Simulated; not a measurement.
# Mn: one candidate structure, part 3 of 3

Aim: relax Mn from this start, beta-tungsten (A15) type (Pm-3n, No. 223), and see where it ends.

DFT r2SCAN, scalar-relativistic, plane waves, PAW.

### Step 4. Full relaxation

The input, input.yaml:

```yaml
crystal:
  lattice:
    - [5.0571556037, 0.0, 0.0]
    - [0.0, 5.0571556037, 0.0]
    - [0.0, 0.0, 5.0571556037]
  atoms:
    - { symbol: Mn, position: [0.5, 0.5, 0.5], spin: 4.2 }
    - { symbol: Mn, position: [0.0, 0.0, 0.0], spin: 4.2 }
    - { symbol: Mn, position: [0.25, 0.0, 0.5], spin: 4.2 }
    - { symbol: Mn, position: [0.5, 0.25, 0.0], spin: 4.2 }
    - { symbol: Mn, position: [0.5, 0.75, 0.0], spin: 4.2 }
    - { symbol: Mn, position: [0.75, 0.0, 0.5], spin: 4.2 }
    - { symbol: Mn, position: [0.0, 0.5, 0.75], spin: 4.2 }
    - { symbol: Mn, position: [0.0, 0.5, 0.25], spin: 4.2 }
basis:
  ecutwfc: 500
kpoints:
  mp_grid: { grid: [8, 8, 8] }
hamiltonian:
  xc: r2scan
scf:
  occupations: { method: gaussian, width: 0.1 }
output:
  forces: true
  stress: true
  eigenvalues: true
  populations: true
magnetization:
  spin_polarized: true
relax:
  adjacent_minimum: "off"
  f_tol: 0.01
  max_steps: 80
  cell: { stress_tol: 0.05 }
```

Standard output:

```text
Warning: RAYON_NUM_THREADS=1 ignored (pool sized by the plan → 1); use --threads N
Engine: dft, x86_64-unknown-linux-gnu
Pseudopotentials: kind: paw
Pseudopotential: Mn, paw, valence charge 15, recommended cutoff 500 eV (meta_gga), Mn.paw
Functional definition: r2SCAN
  parameter k0 = 0.174
  parameter k1 = 0.065
  parameter a1 = 4.9479
  exchange = r2scan_x(k0 = k0, k1 = k1, a1 = a1)
  correlation = r2scan_c
Crystal: 8 atoms, lattice volume = 129.336 Å³
Basis set: ecut = 500 eV, 3287 PW (Γ), exchange–correlation on 160×160×160 points (64 copies of the dense FFT grid, shifted against one another)
Bands: 93, of which v1, the nominal top of the filled ones, is band 60 counted from 1 (59 counted from 0)
Symmetry: 48 space group operations
Space group: Pm-3n (ITA 223), of the structure as read, at distance tolerance 5.1e-5 Å
Magnetic group: BNS 223.104 (UNI 1606), of the structure as read, at distance tolerance 5.1e-5 Å
k-points: 35 of 512
Non-local potential: Mn, projectors of the file, l = 0: 3, l = 1: 2, l = 2: 3, l = 3: 1
PAW form: soft (Blöchl's): semilocal exchange-correlation on the pseudo side does not see the compensation charge
PAW frozen core: Mn, regenerated for the run's functional (the file was generated under x = pbe(κ = 0.804, μ = 0.2195149727645171), c = pbe(β = 0.06672455060314922))
PAW one-centre angular grid: Mn, 590 points (default); XC on 160 Gauss nodes
Initial density: superposition of atomic densities (chi_scale 0.1, normalization cell)
Starting moments: Σ|m| = 33.6 μB on 8 of 8 sites
Initial wavefunctions: pseudopotential atomic-orbital guess
Functional: x = r2scan, c = r2scan; τ floored in thin density (d = 2e-4 eV/Å³)
iter 1 solved again at ethr=2.44e-4 eV; its pass at ethr=3.10e-3 eV (dr2=2.92e-1 eV) is discarded
SCF iter   1: F=—  HF=-31225.247576 eV  |F-HF|=—  |Δ(HF+E_count)|=         —  Δρ=1.74e-2 (↑1.23e-2 ↓1.74e-2)  dr2=3.18e-1  dr2_τ=1.73e-2  dr2_m=1.82e-1  M=32.358 μB ∫|m|=32.384 μB  β_m=1.00  ethr=2.44e-4  ⟨swp⟩=3.1  Hψ=32215  notcnv=0
Mixer restart at iter 1: flushing history
preconditioner: auto → Kerker (q_TF=auto, 2.694 Å⁻¹)  [metal: Δε(μ)=0.010 eV  Ē_g=8.000 eV  σ=0.100 eV  W_gap=0.06  n_scr=32 (ndim 8)  ℏωp=24.4 eV  f_vac=0.000  D(μ)=10.16/eV (n_scr^D=122)]
spin=Collinear: Kerker preconditioning applied to the charge; magnetization (m = ρ↑ − ρ↓) channel mixes plain (no charge-response kernel on spin).
SCF iter   2: F=—  HF=-31226.721108 eV  |F-HF|=—  |Δ(HF+E_count)|=    1.47e0  Δρ=9.40e-3 (↑9.40e-3 ↓8.73e-3)  dr2=1.27e-1  dr2_τ=2.50e-3  dr2_m=2.88e-2  M=31.738 μB ∫|m|=32.116 μB  β_m=1.00  ethr=2.44e-4  ⟨swp⟩=3.8  Hψ=13669  notcnv=0  defer=171  κ⁻¹=1.0e0(r=1)
SCF iter   3: F=—  HF=-31227.594686 eV  |F-HF|=—  |Δ(HF+E_count)|=         —  Δρ=7.95e-3 (↑7.95e-3 ↓7.26e-3)  dr2=1.24e-1  dr2_τ=3.07e-3  dr2_m=1.61e-3  M=31.522 μB ∫|m|=32.109 μB  β_m=1.00  ethr=1.06e-4  ⟨swp⟩=2.0  Hψ=10772  notcnv=0  defer=792
Mixer restart at iter 3: flushing history
SCF iter   4: F=—  HF=-31228.052074 eV  |F-HF|=—  |Δ(HF+E_count)|=   4.57e-1  Δρ=6.85e-3 (↑6.08e-3 ↓6.85e-3)  dr2=1.02e-1  dr2_τ=2.66e-3  dr2_m=5.68e-4  M=31.447 μB ∫|m|=32.065 μB  β_m=1.00  ethr=1.04e-4  ⟨swp⟩=2.4  Hψ=8358  notcnv=0  defer=792  κ⁻¹=1.0e0(r=1)
SCF iter   5: F=—  HF=-31228.575845 eV  |F-HF|=—  |Δ(HF+E_count)|=   5.24e-1  Δρ=5.17e-3 (↑3.11e-3 ↓5.17e-3)  dr2=5.61e-2  dr2_τ=1.14e-3  dr2_m=1.76e-3  M=31.298 μB ∫|m|=31.933 μB  β_m=1.00  ethr=8.46e-5  ⟨swp⟩=2.5  Hψ=10733  notcnv=0  defer=792  κ⁻¹=6.0e-2(r=2)
SCF iter   6: F=—  HF=-31228.705933 eV  |F-HF|=—  |Δ(HF+E_count)|=   1.30e-1  Δρ=2.26e-3 (↑2.26e-3 ↓1.56e-3)  dr2=1.11e-2  dr2_τ=6.91e-5  dr2_m=1.17e-3  M=31.174 μB ∫|m|=31.769 μB  β_m=1.00  ethr=4.68e-5  ⟨swp⟩=2.4  Hψ=11918  notcnv=0  defer=792  κ⁻¹=1.3e-3(r=3)
SCF iter   7: F=—  HF=-31228.730948 eV  |F-HF|=—  |Δ(HF+E_count)|=   2.50e-2  Δρ=9.62e-4 (↑9.10e-4 ↓9.62e-4)  dr2=3.76e-3  dr2_τ=1.63e-5  dr2_m=8.62e-5  M=31.105 μB ∫|m|=31.711 μB  β_m=1.00  ethr=9.23e-6  ⟨swp⟩=2.5  Hψ=10169  notcnv=0  defer=792  κ⁻¹=1.2e-3(r=4)
SCF iter   8: F=—  HF=-31228.732971 eV  |F-HF|=—  |Δ(HF+E_count)|=   2.02e-3  Δρ=8.71e-4 (↑8.71e-4 ↓4.34e-4)  dr2=1.30e-3  dr2_τ=1.13e-5  dr2_m=2.36e-4  M=31.078 μB ∫|m|=31.688 μB  β_m=1.00  ethr=3.13e-6  ⟨swp⟩=2.0  Hψ=11734  notcnv=0  defer=792  κ⁻¹=6.3e-4(r=5)
SCF iter   9: F=—  HF=-31228.733621 eV  |F-HF|=—  |Δ(HF+E_count)|=   6.49e-4  Δρ=2.45e-4 (↑1.58e-4 ↓2.45e-4)  dr2=1.02e-4  dr2_τ=2.75e-6  dr2_m=1.52e-5  M=31.079 μB ∫|m|=31.690 μB  β_m=1.00  ethr=1.09e-6  ⟨swp⟩=2.6  Hψ=10657  notcnv=0  defer=792  κ⁻¹=2.2e-4(r=6)
SCF iter  10: F=—  HF=-31228.733764 eV  |F-HF|=—  |Δ(HF+E_count)|=   1.43e-4  Δρ=1.49e-4 (↑1.49e-4 ↓1.37e-4)  dr2=4.94e-5  dr2_τ=9.26e-7  dr2_m=4.25e-6  M=31.077 μB ∫|m|=31.682 μB  β_m=1.00  ethr=8.51e-8  ⟨swp⟩=2.0  Hψ=10741  notcnv=0  defer=792  κ⁻¹=1.0e-4(r=7)
SCF iter  11: F=—  HF=-31228.733825 eV  |F-HF|=—  |Δ(HF+E_count)|=   6.11e-5  Δρ=1.09e-4 (↑1.05e-4 ↓1.09e-4)  dr2=3.63e-5  dr2_τ=4.81e-7  dr2_m=2.18e-6  M=31.077 μB ∫|m|=31.682 μB  β_m=1.00  ethr=4.12e-8  ⟨swp⟩=1.7  Hψ=7946  notcnv=0  defer=792  κ⁻¹=4.0e-5(r=8)
SCF iter  12: F=—  HF=-31228.733870 eV  |F-HF|=—  |Δ(HF+E_count)|=   4.56e-5  Δρ=5.19e-5 (↑5.19e-5 ↓3.76e-5)  dr2=7.62e-6  dr2_τ=3.68e-8  dr2_m=6.95e-7  M=31.076 μB ∫|m|=31.683 μB  β_m=1.00  ethr=3.03e-8  ⟨swp⟩=2.0  Hψ=10520  notcnv=0  defer=792  κ⁻¹=1.0e-5(r=8)
SCF iter  13: F=—  HF=-31228.733873 eV  |F-HF|=—  |Δ(HF+E_count)|=   3.04e-6  Δρ=2.61e-5 (↑2.08e-5 ↓2.61e-5)  dr2=1.76e-6  dr2_τ=2.99e-8  dr2_m=1.01e-7  M=31.077 μB ∫|m|=31.684 μB  β_m=1.00  ethr=6.35e-9  ⟨swp⟩=2.0  Hψ=9407  notcnv=0  defer=792  κ⁻¹=4.1e-6(r=8)
SCF iter  14: F=—  HF=-31228.733873 eV  |F-HF|=—  |Δ(HF+E_count)|=   7.80e-9  Δρ=1.21e-5 (↑1.19e-5 ↓1.21e-5)  dr2=4.54e-7  dr2_τ=8.09e-9  dr2_m=1.97e-8  M=31.078 μB ∫|m|=31.684 μB  β_m=1.00  ethr=1.47e-9  ⟨swp⟩=2.3  Hψ=10356  notcnv=0  defer=792  κ⁻¹=7.2e-6(r=8)
SCF iter  15: F=—  HF=-31228.733874 eV  |F-HF|=—  |Δ(HF+E_count)|=   5.74e-7  Δρ=5.55e-6 (↑5.55e-6 ↓4.00e-6)  dr2=5.31e-8  dr2_τ=7.15e-10  dr2_m=4.06e-9  M=31.078 μB ∫|m|=31.684 μB  β_m=1.00  ethr=3.78e-10  ⟨swp⟩=2.0  Hψ=10318  notcnv=0  defer=792  κ⁻¹=8.6e-6(r=8)
SCF iter  16: F=—  HF=-31228.733874 eV  |F-HF|=—  |Δ(HF+E_count)|=   6.68e-8  Δρ=3.04e-6 (↑3.04e-6 ↓2.94e-6)  dr2=1.41e-8  dr2_τ=3.73e-10  dr2_m=1.52e-9  M=31.077 μB ∫|m|=31.684 μB  β_m=1.00  ethr=4.43e-11  ⟨swp⟩=2.0  Hψ=10420  notcnv=0  defer=792  κ⁻¹=1.8e-6(r=8)
SCF iter  17: F=—  HF=-31228.733874 eV  |F-HF|=—  |Δ(HF+E_count)|=   9.96e-9  Δρ=1.51e-6 (↑1.19e-6 ↓1.51e-6)  dr2=3.37e-9  dr2_τ=6.94e-11  dr2_m=2.19e-10  M=31.077 μB ∫|m|=31.684 μB  β_m=1.00  ethr=1.18e-11  ⟨swp⟩=2.0  Hψ=10778  notcnv=0  defer=792  κ⁻¹=1.4e-5(r=8)
SCF iter  18: F=-31228.733874 eV  HF=-31228.733874 eV  |F-HF|=2.11e-10  |Δ(HF+E_count)|=   5.05e-8  Δρ=2.16e-6 (↑1.41e-6 ↓2.16e-6)  dr2=1.03e-8  dr2_τ=9.73e-11  dr2_m=2.70e-10  M=31.077 μB ∫|m|=31.684 μB  ethr=2.81e-12  ⟨swp⟩=7.2  Hψ=28402  notcnv=0
SCF 1 converged in 18 iterations: F = -31228.733874 eV  dr2 = 1.03e-8
relax step   1: F+E_penalty+E_count = -31228.73387394 eV  Δ(F+E_penalty+E_count) = +0.000e0 eV  max|allowed force component| = 2.653e-17 eV/Å  Δτ_max = 0.0000 Å  P = -0.529 GPa  Ω = 129.336 Å³  (18 SCF iters, dr2 threshold 1.00e-7 eV, accepted)
[... 20 lines left out ...]
relax step   2: F+E_penalty+E_count = -31228.73609296 eV  Δ(F+E_penalty+E_count) = -2.219e-3 eV  max|allowed force component| = 7.705e-17 eV/Å  Δτ_max = 0.0000 Å  P = +0.005 GPa  Ω = 128.400 Å³  energy of the carried Pulay correction = +6.548e-4 eV  (10 SCF iters, dr2 threshold 7.00e-7 eV, accepted)
[... 16 lines left out ...]
relax step   3: F+E_penalty+E_count = -31228.73549335 eV  Δ(F+E_penalty+E_count) = +5.996e-4 eV  max|allowed force component| = 5.566e-17 eV/Å  Δτ_max = 0.0000 Å  P = +0.002 GPa  Ω = 128.400 Å³  stress off target by 2.04e-3 GPa  SCF on the basis re-selected at this cell (its energy is not comparable with the rows above)  (11 SCF iters)
basis re-selected at this cell: Δ(F+E_penalty+E_count) = +5.996e-4 eV, ΔP = -0.003 GPa vs the last step (what re-selecting the basis moved, of the pressure what is left beyond the Pulay correction that the steps carried, after the strain that the cell walked since its last selection, with what the two solves' SCF thresholds leave and, on support functions, any second-order correction that the steps lacked; it is no measure of the basis error at this ecutwfc). This SCF's stress stands 2.04e-3 GPa from its target on what of the cell is left free (relax.cell.stress_tol is 5.00e-2 GPa) and its largest allowed force component is 5.57e-17 eV/Å (relax.f_tol is 1.00e-2 eV/Å): within both
WARN: an SCF from ferrimagnetic starting moments (4.20, 4.20, -4.20, -4.20, 4.20, 4.20, -4.20, 4.20 Bohr magnetons, atom by atom) was not made, by what the run has read of turns of its moments that order reads lower: the deck asks for what bars it, or types moments that do (magnetization.spin_polarized, in the input reference, names some of the keys), or the run goes by scf.lower_state_search: light, the default, which as a rule tries one only behind a close that has lost an order of both signs, or on which an open d or half-filled 4f shell of a PAW file has lost a moment that was set nearer to Hund's than to what is left; or, under a Hubbard U, one that names an f shell that the input leaves bare beside given moments, or a larger moment for a shell of low spin that is given one. standard, with a start from the atoms, tries one behind each close (in a relaxation, ahead of its steps or at their end). To set out from that order, type those moments (crystal.atoms[].spin; where shells were raised to Hund's moment, beside crystal.symmetry.detect: false) under scf.lower_state_search: light. The bands of the close that named these starting moments, or of the one ahead of a search that led to it (under cold or Methfessel-Paxton smearing those of the Gaussian ahead of it) read a cost of -1868.08 meV for the turn to them, carried on from a small turn (-1868.08 by the pairs of d shells alone)
SCF converged after 11 iterations
Stability not checked: this state was not tested for a lower state beside it, because the mixer in use, unlike msr1, does not test its closes by its own steps (another_mixer; see scf.mixing.algorithm and scf.lower_state_search)
Magnetization: 31.0016 μB (75.5008 up, 44.4992 down)
Absolute magnetization: 31.5978 μB (∫|ρ↑−ρ↓|, with the PAW one-centre terms)
Spin contamination: 0.8798 ħ² per cell (⟨S²⟩ above its minimum at these occupations)
Per-site moments (μB) at R_I (Å): [(3.796381265785103, 1.163332910545864), (3.7963812657851097, 1.163332910545864), (3.7898943269787595, 1.0405165873772935), (3.789894326978758, 1.0405165873772935), (3.789894326978757, 1.0405165873772935), (3.7898943269787595, 1.0405165873772935), (3.7898943269787595, 1.0405165873772935), (3.78989432697876, 1.0405165873772935)]
Free energy (F): -31228.735493 eV
Harris-Foulkes:  -31228.735493 eV  (|F-HF|=2.18e-11)
Internal energy: -31228.706454 eV  (E = F + TS)
E sigma→0 (E₀):  -31228.720974 eV
Entropy (-TS):   -0.029040 eV (-3.630 meV/atom)
Fermi energy:    13.168893 eV
--- Per-component energies (eV) ---
  E_band       = -2233.720044
  E_kinetic    = 2402.252208
  E_local      = -16012.625752  (includes V_loc(G=0)·N_el)
  E_nonlocal   = 2010.366536
  E_hartree    = 6563.480086
  E_xc         = -859.811554
  E_vxc        = -1265.960975  (∫ρ·V_xc dr)
  E_paw        = -10524.641945  (= ΣΔE_a)
  E_vpaw       = -2582.066368  (= ΣTr[D̂ρ^β])
  E_aug_tail   = -0.000035  (compensation charges beyond the density's cutoff)
  E_vtau       = 87.354079  (kinetic-family band-sum trace: ∫τ·v_τ [+ j·A + Jᵃ·Aᵃ] dr)
  E_ewald      = -14805.461654
  E_core_change = -2.264345  (= ΣΔE_core)
  E_smearing   = -0.029040  (= −TS)
  E_closure    = 0.000000  (closes the sum)
  Σ components = -31228.735493   (vs F -31228.735493, Δ=0.00e0)
--- Forces (eV/Å), atoms counted from 1 ---
  atom   1  Mn     0.00000000    -0.00000000     0.00000000
  atom   2  Mn    -0.00000000     0.00000000    -0.00000000
  atom   3  Mn    -0.00000000    -0.00000000     0.00000000
  atom   4  Mn     0.00000000     0.00000000    -0.00000000
  atom   5  Mn    -0.00000000    -0.00000000     0.00000000
  atom   6  Mn     0.00000000     0.00000000    -0.00000000
  atom   7  Mn     0.00000000     0.00000000    -0.00000000
  atom   8  Mn    -0.00000000    -0.00000000     0.00000000
  max |Σ_I F_I| component: 3.59e-17 eV/Å
--- Stress (GPa, compression-positive) ---
        0.002040      -0.000000      -0.000000
        0.000000       0.002040       0.000000
       -0.000000       0.000000       0.002040
  P = ⅓ Tr σ = 0.0020 GPa (0.020 kbar)
--- Band table (eV; the first three rows and the last of 70) ---
  k-point 0 ↑: bands = ["-71.2761", "-71.2669", "-71.2669", "-71.2288", "-71.2288", "-71.2288", "-71.0812", "-71.0798", "-38.8947", "-38.8947", "-38.8752", "-38.7961", "-38.7961", "-38.7961", "-38.7464", "-38.7464", "-38.7464", "-38.7283", "-38.7283", "-38.7283", "-38.7152", "-38.7152", "-38.7152", "-38.5699", "-38.5699", "-38.5699", "-38.5495", "-38.5495", "-38.5495", "-38.5414", "-38.5414", "-38.5414", "5.2094", "8.1836", "8.1836", "8.7409", "9.0164", "9.1315", "9.1315", "9.1315", "9.4501", "9.4501", "9.4501", "9.5934", "9.5934", "9.5934", "9.8363", "9.9504", "9.9504", "10.1083", "10.1083", "10.3823", "10.3823", "10.3823", "10.5265", "10.5265", "10.5265", "11.0568", "11.0568", "11.0568", "11.0866", "11.0866", "11.0866", "11.3450", "11.3450", "11.4120", "11.4120", "11.7781", "11.7781", "11.7781", "11.8851", "11.8851", "11.8851", "13.3508", "13.3508", "13.3508", "14.6833", "14.6833", "14.7278", "19.1963", "19.1963", "19.1963", "19.2671", "19.2671", "20.1958", "20.1958", "20.1958", "20.8502", "20.8502", "20.8502", "21.2526", "24.5676", "24.5676"]
[... 3 lines left out ...]
--- Relaxed structure (2 steps of the walk, 2 accepted, 1 SCFs on fresh bases) ---
  F+E_penalty+E_count = -31228.73549335 eV   max|allowed force component| = 5.566e-17 eV/Å   (the final SCF, on the basis selected at the relaxed cell)
  cell:  # Å, volume = 128.4000 Å³
    - [5.044928908495969, 8.024708101613483e-35, -1.4444474582904269e-34]
    - [8.024708101613483e-35, 5.044928908495969, 3.2098832406453924e-35]
    - [1.6049416203226962e-35, 3.2098832406453924e-35, 5.044928908495969]
  atoms:
    - { symbol: Mn, position: [0.5, 0.5, 0.5] }
    - { symbol: Mn, position: [-1.3289472505422192e-35, -7.0910245084902e-36, 7.934013436072948e-37] }
    - { symbol: Mn, position: [0.25, 2.266152587678336e-35, 0.5] }
    - { symbol: Mn, position: [0.5, 0.25, 3.9670067180364805e-37] }
    - { symbol: Mn, position: [0.5, 0.75, -1.9835033590182363e-36] }
    - { symbol: Mn, position: [0.75, -1.1405144314354885e-36, 0.5] }
    - { symbol: Mn, position: [1.685977855165502e-35, 0.5, 0.75] }
    - { symbol: Mn, position: [1.685977855165502e-35, 0.5, 0.25] }
--- Löwdin populations: 8 sites ---
  site symbol       q [e]    m [muB]
     0     Mn     14.7639     3.9131
     1     Mn     14.7639     3.9131
     2     Mn     14.7131     4.0246
     3     Mn     14.7131     4.0246
     4     Mn     14.7131     4.0246
     5     Mn     14.7131     4.0246
     6     Mn     14.7131     4.0246
     7     Mn     14.7131     4.0246
  spilling = 0.018283 (of n_electrons = 120.000000)
```

Caution: the run may have ended on a state that is not the lowest.

Wall time 6.7 min (1 thread of an x86-64 CPU, shared host); peak memory 1.2 GiB.

The steps of the relaxation:

| step | energy from step 1 (eV/cell) | largest force component (eV/Å) | pressure (GPa) | volume (Å³) |
| --- | --- | --- | --- | --- |
| 1 | 0.0000 | 0.0000 | -0.53 | 129.34 |
| 2 | -0.0022 | 0.0000 | 0.01 | 128.40 |
| 3 | -0.0016 | 0.0000 | 0.00 | 128.40 |

Step 1 is the start. Step 3 repeats the geometry before it on a plane-wave basis chosen anew for that cell, so its energy need not be comparable with the rows above.

|  | before | after | change |
| --- | --- | --- | --- |
| a (Å) | 5.057 | 5.045 | -0.2 % |
| b (Å) | 5.057 | 5.045 | -0.2 % |
| c (Å) | 5.057 | 5.045 | -0.2 % |
| volume (Å³/atom) | 16.17 | 16.05 | -0.7 % |
| shortest distance (Å) | 2.529 | 2.522 | -0.2 % |
| space group (0.01 Å) | Pm-3n | Pm-3n | same |

Forces and stress were held to the start's 48 operations: a distortion of lower symmetry was not tested.

Site by site:

```csv
atom,moment in the atom's sphere (μB),Löwdin electrons
Mn1,3.80,14.76
Mn2,3.80,14.76
Mn3,3.79,14.71
Mn4,3.79,14.71
Mn5,3.79,14.71
Mn6,3.79,14.71
Mn7,3.79,14.71
Mn8,3.79,14.71
```

The Löwdin counts miss 2.19 of the 120 electrons, which the atomic orbitals do not span, so they are no charges.

### Step 5. Results

The summary covers parts 1 to 3. Changes of volume or cell count from the first structure of part 1.

| quantity | value |
| --- | --- |
| cell | a = 5.045 Å, b = 5.045 Å, c = 5.045 Å, α = 90.00°, β = 90.00°, γ = 90.00° |
| space group | Pm-3n (No. 223) |
| volume | 16.05 Å³/atom |
| gap on the mesh | none (metal) |
| largest moment | 3.80 μB |

What this shows: The space group stayed Pm-3n, and from the first guess the volume went from 13.20 to 16.05 Å³/atom. The magnetic state reached may not be the lowest one.
